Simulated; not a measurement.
## Ag3F: the effect of target pressure

Ag3F:

```
Ag F
1.0
     0.00000    3.21609    3.21609
     3.21609    0.00000    3.21609
     3.21609    3.21609    0.00000
Ag F
3 1
Direct
  0.25000 0.25000 0.25000
  0.75000 0.75000 0.75000
  0.50000 0.50000 0.50000
  0.00000 0.00000 0.00000
```

The cell was built by a generator and needn't be a form met in nature.

Alike in all runs:

* Program: an electronic-structure code
* Task: relaxation of cell and atoms
* Functional: PBE
* Potentials or basis: built-in PAW
* Cutoff: 420 eV (not typed: the program's choice for these potentials)
* k mesh: 5 × 5 × 5
* Occupations: fermi-dirac, width 0.05 eV
* Spin: no spin polarisation

Each run relaxes the cell or the atoms first.

```csv
target pressure,target pressure,relaxed volume (Å³/atom)
2 GPa,2 GPa,16.21
5 GPa,5 GPa,?
10 GPa,10 GPa,15.05
20 GPa,20 GPa,14.09
30 GPa,30 GPa,13.40
```

What does the run with target pressure 5 GPa give?

Relaxed volume 15.71 Å³/atom.

Worked out: In Murnaghan's law V^(-B') rises as a straight line in P. The other rows fit best with B' = 4.8, V0 = 16.59 Å³/atom and B0 = 80 GPa, which gives 15.72 Å³/atom at 5 GPa, against the run's 15.71.

Caveats: the plane-wave basis is chosen anew once the cell has moved, so the energies of steps on either side of that aren't comparable; the volume moved by over 15 % (some runs).

Time and hardware: 5 timed runs behind this (PBE cell relaxation; inputs of 4 atoms) took 5.7 to 6.1 s of wall time each (median 5.8 s), on 2 threads of Arm Neoverse V1. Launch command: `dft run input.yaml --threads 2 --pin off --max-ram 5632MiB --backend cpu --events-out ev --progress --plain --runs-dir out`. The hosts were shared, and the program was a development build.
